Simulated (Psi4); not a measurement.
# CH3BFNO (SMILES NC1(F)BO1): PBE0/6-31G(d) (spherical functions), part 2 of 2

Psi4 1.11.

## (3) The distorted shape: a single-point energy at PBE0/6-31G(d) (spherical functions)

File job.dat:

```
memory 2200 MB

molecule {
  0 1
  N     -0.503778     1.329872     0.255742
  C      0.054100    -0.061200    -0.289600
  F      0.122100    -0.132700    -1.658300
  B      0.337600    -1.307200     0.515100
  O      1.346900    -0.473000     0.255300
  H     -1.512278     1.351572     0.282542
  H     -0.148078     2.123072    -0.265058
  H      0.177200    -2.343100     1.061900
  symmetry c1
}

set globals {
  basis                6-31G*
  puream               true
  e_convergence        1e-09
  d_convergence        1e-08
  scf_type             pk
  dft_radial_points    99
  dft_spherical_points 590
}

e, wfn = energy("pbe0", return_wfn=True)
oeprop(wfn, "MAYER_INDICES", "DIPOLE", "MULLIKEN_CHARGES", title="PBE0")
```

Run with:

```
psi4 -i job.dat -o job.out -n 1
```

job.out:

```text
Psi4 1.11 release

   => Loading Basis Set <=

    Name: 6-31G*
    Role: ORBITAL
    Keyword: BASIS

         ---------------------------------------------------------
                                   SCF
                              RKS Reference
                        1 Threads,   2098 MiB Core
         ---------------------------------------------------------

  ==> Geometry <==

    Molecular point group: c1
    Full point group: C1

    Geometry (in Angstrom), charge = 0, multiplicity = 1:

       Center              X                  Y                   Z               Mass
    ------------   -----------------  -----------------  -----------------  -----------------
         N           -0.766075904522     1.402507111353     0.529726799381    14.003074004430
         C           -0.208197904522     0.011435111353    -0.015615200619    12.000000000000
         F           -0.140197904522    -0.060064888647    -1.384315200619    18.998403162730
         B            0.075302095478    -1.234564888647     0.789084799381    11.009305360000
         O            1.084602095478    -0.400364888647     0.529284799381    15.994914619570
         H           -1.774575904522     1.424207111353     0.556526799381     1.007825032230
         H           -0.410375904522     2.195707111353     0.008926799381     1.007825032230
         H           -0.085097904522    -2.270464888647     1.335884799381     1.007825032230

  Running in c1 symmetry.

  Rotational constants: A =      0.25113  B =      0.18258  C =      0.13077 [cm^-1]
  Rotational constants: A =   7528.74603  B =   5473.46829  C =   3920.46997 [MHz]
  Nuclear repulsion =  162.172174828222012

  Charge       = 0
  Multiplicity = 1
  Electrons    = 38
  Nalpha       = 19
  Nbeta        = 19

  ==> Algorithm <==

  SCF Algorithm Type is PK.
  DIIS enabled.
  MOM disabled.
  Fractional occupation disabled.
  Guess Type is SAD.
  Energy threshold   = 1.00e-09
  Density threshold  = 1.00e-08
  Integral threshold = 1.00e-12

  ==> Primary Basis <==

  Basis Set: 6-31G*
    Blend: 6-31G*
    Number of shells: 36
    Number of basis functions: 76
    Number of Cartesian functions: 81
    Spherical Harmonics?: true
    Max angular momentum: 2

  ==> DFT Potential <==

   => LibXC <=

    Version 7.1.2

   => Composite Functional: PBE0 <=

    PBE0 Hyb-GGA Exchange-Correlation Functional

    Deriv               =              1
    GGA                 =           TRUE
    Meta                =          FALSE

    Exchange Hybrid     =           TRUE
    MP2 Hybrid          =          FALSE

   => Exchange Functionals <=

    0.7500   Perdew, Burke & Ernzerhof

   => Exact (HF) Exchange <=

    0.2500               HF

   => Correlation Functionals <=

    1.0000   Perdew, Burke & Ernzerhof

   => LibXC Density Thresholds  <==

    XC_HYB_GGA_XC_PBEH:  1.00E-15

   => Molecular Quadrature <=

    Radial Scheme          =       TREUTLER
    Pruning Scheme         =           NONE
    Nuclear Scheme         =       TREUTLER

    Blocking Scheme        =         OCTREE
    BS radius alpha        =              1
    Pruning alpha          =              1
    Radial Points          =             99
    Spherical Points       =            590
    Total Points           =         442301
    Total Blocks           =           3187
    Max Points             =            256
    Max Functions          =             75
    Weights Tolerance      =       1.00E-15

  ==> Integral Setup <==

  Using in-core PK algorithm.
   Calculation information:
      Number of atoms:                   8
      Number of AO shells:              36
      Number of primitives:             87
      Number of atomic orbitals:        81
      Number of basis functions:        76

      Integral cutoff                 1.00e-12
      Number of threads:                 1

  Performing in-core PK
  Using 8564402 doubles for integral storage.
  We computed 213275 shell quartets total.
  Whereas there are 222111 unique shell quartets.

  ==> DiskJK: Disk-Based J/K Matrices <==

    J tasked:                  Yes
    K tasked:                  Yes
    wK tasked:                  No
    Memory [MiB]:              739
    Schwarz Cutoff:          1E-12

  Cached 100.0% of DFT collocation blocks in 0.815 [GiB].

  Minimum eigenvalue in the overlap matrix is 4.1161508247E-03.
  Reciprocal condition number of the overlap matrix is 8.8465235208E-04.
    Using symmetric orthogonalization.

  ==> Pre-Iterations <==

  SCF Guess: Superposition of Atomic Densities via on-the-fly atomic UHF (no occupation information).

   -------------------------
    Irrep   Nso     Nmo
   -------------------------
     A         76      76
   -------------------------
    Total      76      76
   -------------------------

  ==> Iterations <==

                        Total Energy        Delta E     RMS |[F,P]|

   @RKS iter SAD:  -293.58743597247769   -2.93587e+02   0.00000e+00
   @RKS iter   1:  -294.03097187244566   -4.43536e-01   8.84154e-03 DIIS/ADIIS
   @RKS iter   2:  -293.84036736278506    1.90605e-01   1.24987e-02 DIIS/ADIIS
   @RKS iter   3:  -294.20640866108073   -3.66041e-01   2.24277e-03 DIIS/ADIIS
   @RKS iter   4:  -294.21710307315578   -1.06944e-02   6.59700e-04 DIIS/ADIIS
   @RKS iter   5:  -294.21804783685121   -9.44764e-04   1.78341e-04 DIIS/ADIIS
   @RKS iter   6:  -294.21812926539189   -8.14285e-05   3.77599e-05 DIIS
   @RKS iter   7:  -294.21813264644516   -3.38105e-06   1.12727e-05 DIIS
   @RKS iter   8:  -294.21813295357993   -3.07135e-07   2.30022e-06 DIIS
   @RKS iter   9:  -294.21813296289105   -9.31112e-09   1.13699e-06 DIIS
   @RKS iter  10:  -294.21813296603148   -3.14043e-09   1.20689e-07 DIIS
   @RKS iter  11:  -294.21813296607536   -4.38831e-11   2.18316e-08 DIIS
   @RKS iter  12:  -294.21813296607661   -1.25056e-12   2.74430e-09 DIIS
  Energy and wave function converged.

  ==> Post-Iterations <==

   Electrons on quadrature grid:
      Ntotal   =   37.9999999987 ; deviation = -1.320e-09

    Orbital Energies [Eh]
    ---------------------

    Doubly Occupied:

       1A    -24.780300     2A    -19.272846     3A    -14.398350
       4A    -10.387650     5A     -6.828120     6A     -1.245732
       7A     -1.109831     8A     -0.885331     9A     -0.659535
      10A     -0.562411    11A     -0.534610    12A     -0.517385
      13A     -0.496842    14A     -0.450558    15A     -0.433618
      16A     -0.392869    17A     -0.381072    18A     -0.299330
      19A     -0.275454

    Virtual:

      20A     -0.015924    21A      0.090637    22A      0.105362
      23A      0.135294    24A      0.163587    25A      0.176116
      26A      0.189563    27A      0.215761    28A      0.353722
      29A      0.436934    30A      0.444264    31A      0.499835
      32A      0.555500    33A      0.579547    34A      0.655806
      35A      0.687551    36A      0.731958    37A      0.788569
      38A      0.879859    39A      0.889034    40A      0.903883
      41A      0.929965    42A      0.967291    43A      1.014730
      44A      1.057666    45A      1.151720    46A      1.202999
      47A      1.250976    48A      1.309638    49A      1.337690
      50A      1.364570    51A      1.403571    52A      1.447755
      53A      1.514131    54A      1.581527    55A      1.664836
      56A      1.697218    57A      1.727698    58A      1.785104
      59A      1.829613    60A      1.905958    61A      1.924366
      62A      2.002020    63A      2.058578    64A      2.113160
      65A      2.143456    66A      2.219119    67A      2.280826
      68A      2.322061    69A      2.332148    70A      2.406525
      71A      2.596600    72A      2.641255    73A      2.778155
      74A      2.888177    75A      2.907260    76A      3.055433

    Final Occupation by Irrep:
              A
    DOCC [    19 ]
    NA   [    19 ]
    NB   [    19 ]

  @RKS Final Energy:  -294.21813296607661

   => Energetics <=

    Nuclear Repulsion Energy =            162.1721748282220119
    One-Electron Energy =                -725.3478682354329976
    Two-Electron Energy =                 296.4370205617095735
    DFT Exchange-Correlation Energy =     -27.4794601205752294
    Empirical Dispersion Energy =           0.0000000000000000
    VV10 Nonlocal Energy =                  0.0000000000000000
    Total Energy =                       -294.2181329660766096

Computation Completed

Properties will be evaluated at   0.000000,   0.000000,   0.000000 [a0]

Properties computed using the SCF density matrix

 Multipole Moments:

 ------------------------------------------------------------------------------------
     Multipole            Electronic (a.u.)      Nuclear  (a.u.)        Total (a.u.)
 ------------------------------------------------------------------------------------

 L = 1.  Multiply by 2.5417464519 to convert [e a0] to [Debye]
 Dipole X            :          1.4066882           -2.0602217           -0.6535335
 Dipole Y            :         -2.4633066            2.4930821            0.0297755
 Dipole Z            :         -2.2871923            2.3368360            0.0496438
 Magnitude           :                                                    0.6560923

 ------------------------------------------------------------------------------------

	total time  =         10 seconds =       0.17 minutes

Properties will be evaluated at   0.000000,   0.000000,   0.000000 [a0]

Properties computed using the PBE0 density matrix

 Multipole Moments:

 ------------------------------------------------------------------------------------
     Multipole            Electronic (a.u.)      Nuclear  (a.u.)        Total (a.u.)
 ------------------------------------------------------------------------------------

 L = 1.  Multiply by 2.5417464519 to convert [e a0] to [Debye]
 Dipole X            :          1.4066882           -2.0602217           -0.6535335
 Dipole Y            :         -2.4633066            2.4930821            0.0297755
 Dipole Z            :         -2.2871923            2.3368360            0.0496438
 Magnitude           :                                                    0.6560923

 ------------------------------------------------------------------------------------
  Mulliken Charges: (a.u.)
   Center  Symbol    Alpha    Beta     Spin     Total
       1     N     3.91301  3.91301  0.00000 -0.82602
       2     C     2.74832  2.74832  0.00000  0.50336
       3     F     4.66054  4.66054  0.00000 -0.32107
       4     B     2.36718  2.36718  0.00000  0.26564
       5     O     4.17481  4.17481  0.00000 -0.34961
       6     H     0.32586  0.32586  0.00000  0.34829
       7     H     0.32705  0.32705  0.00000  0.34590
       8     H     0.48324  0.48324  0.00000  0.03351

   Total alpha = 19.00000, Total beta = 19.00000, Total charge = -0.00000

  Mayer Bond Indices:

  Irrep: 1 Size: 8 x 8

                 1                   2                   3                   4                   5

    1     0.00000000000000     0.99883090338984     0.02334960846519     0.01175537928057     0.01730442002175
    2     0.99883090338984     0.00000000000000     0.91999444703495     0.95808019470982     0.82854214700411
    3     0.02334960846519     0.91999444703495     0.00000000000000     0.03510838356016     0.02774061562599
    4     0.01175537928057     0.95808019470982     0.03510838356016     0.00000000000000     1.33108092988514
    5     0.01730442002175     0.82854214700411     0.02774061562599     1.33108092988514     0.00000000000000
    6     0.83140267144035     0.00144154033009     0.00097137239634     0.00180577692054     0.00652936692884
    7     0.82783098912195     0.00223535904354     0.00595959199093     0.00811455079553     0.00295463841568
    8     0.00033787014001     0.01450268993227     0.00174898509389     0.95483578663244     0.00211706012246

                 6                   7                   8

    1     0.83140267144035     0.82783098912195     0.00033787014001
    2     0.00144154033009     0.00223535904354     0.01450268993227
    3     0.00097137239634     0.00595959199093     0.00174898509389
    4     0.00180577692054     0.00811455079553     0.95483578663244
    5     0.00652936692884     0.00295463841568     0.00211706012246
    6     0.00000000000000    -0.00450308015102     0.00012688735143
    7    -0.00450308015102     0.00000000000000     0.00017755394162
    8     0.00012688735143     0.00017755394162     0.00000000000000

  Atomic Valences:

 #  #
 Irrep: 1
      1:    2.710811841859659
      2:    3.723627281444635
      3:    1.014873004167436
      4:    3.300781001784214
      5:    2.216269178003971
      6:    0.837774535216566
      7:    0.842769603158236
      8:    0.973846833214128

    Psi4 run time: 0:00:09.80
```

It took 11 s on 1 thread of Intel Xeon 6975P-C (Granite Rapids), shared host; peak memory 1.1 GiB.

## (4) Summary of results

The summary covers parts 1 to 2.

At PBE0/6-31G* (spherical functions):

```
                                                         quantity          value
                                        first shape: total energy  -294.23996 Eh
                                       first shape: dipole moment         1.98 D
                                         first shape: HOMO energy       -7.77 eV
                                         first shape: LUMO energy       -0.23 eV
                                       first shape: HOMO–LUMO gap        7.54 eV
                            first shape: largest force on an atom     0.288 eV/Å
                                    distorted shape: total energy  -294.21813 Eh
                                   distorted shape: dipole moment         1.67 D
                                     distorted shape: HOMO energy       -7.50 eV
                                     distorted shape: LUMO energy       -0.43 eV
                                   distorted shape: HOMO–LUMO gap        7.06 eV
energy change with the N1–C2 bond stretched from 1.387 to 1.595 Å       0.594 eV
```

**Reading.** With the N1–C2 bond stretched from 1.387 to 1.595 Å the energy rises by 0.59 eV (13.7 kcal/mol). The first shape isn't relaxed at this level, so the change isn't measured from a minimum. The largest force (first shape) is 0.29 eV/Å: the shape isn't a stationary point for this species at this level. Mulliken charges (distorted shape) run from -0.83 on N1 to +0.50 on C2; they depend strongly on the basis.
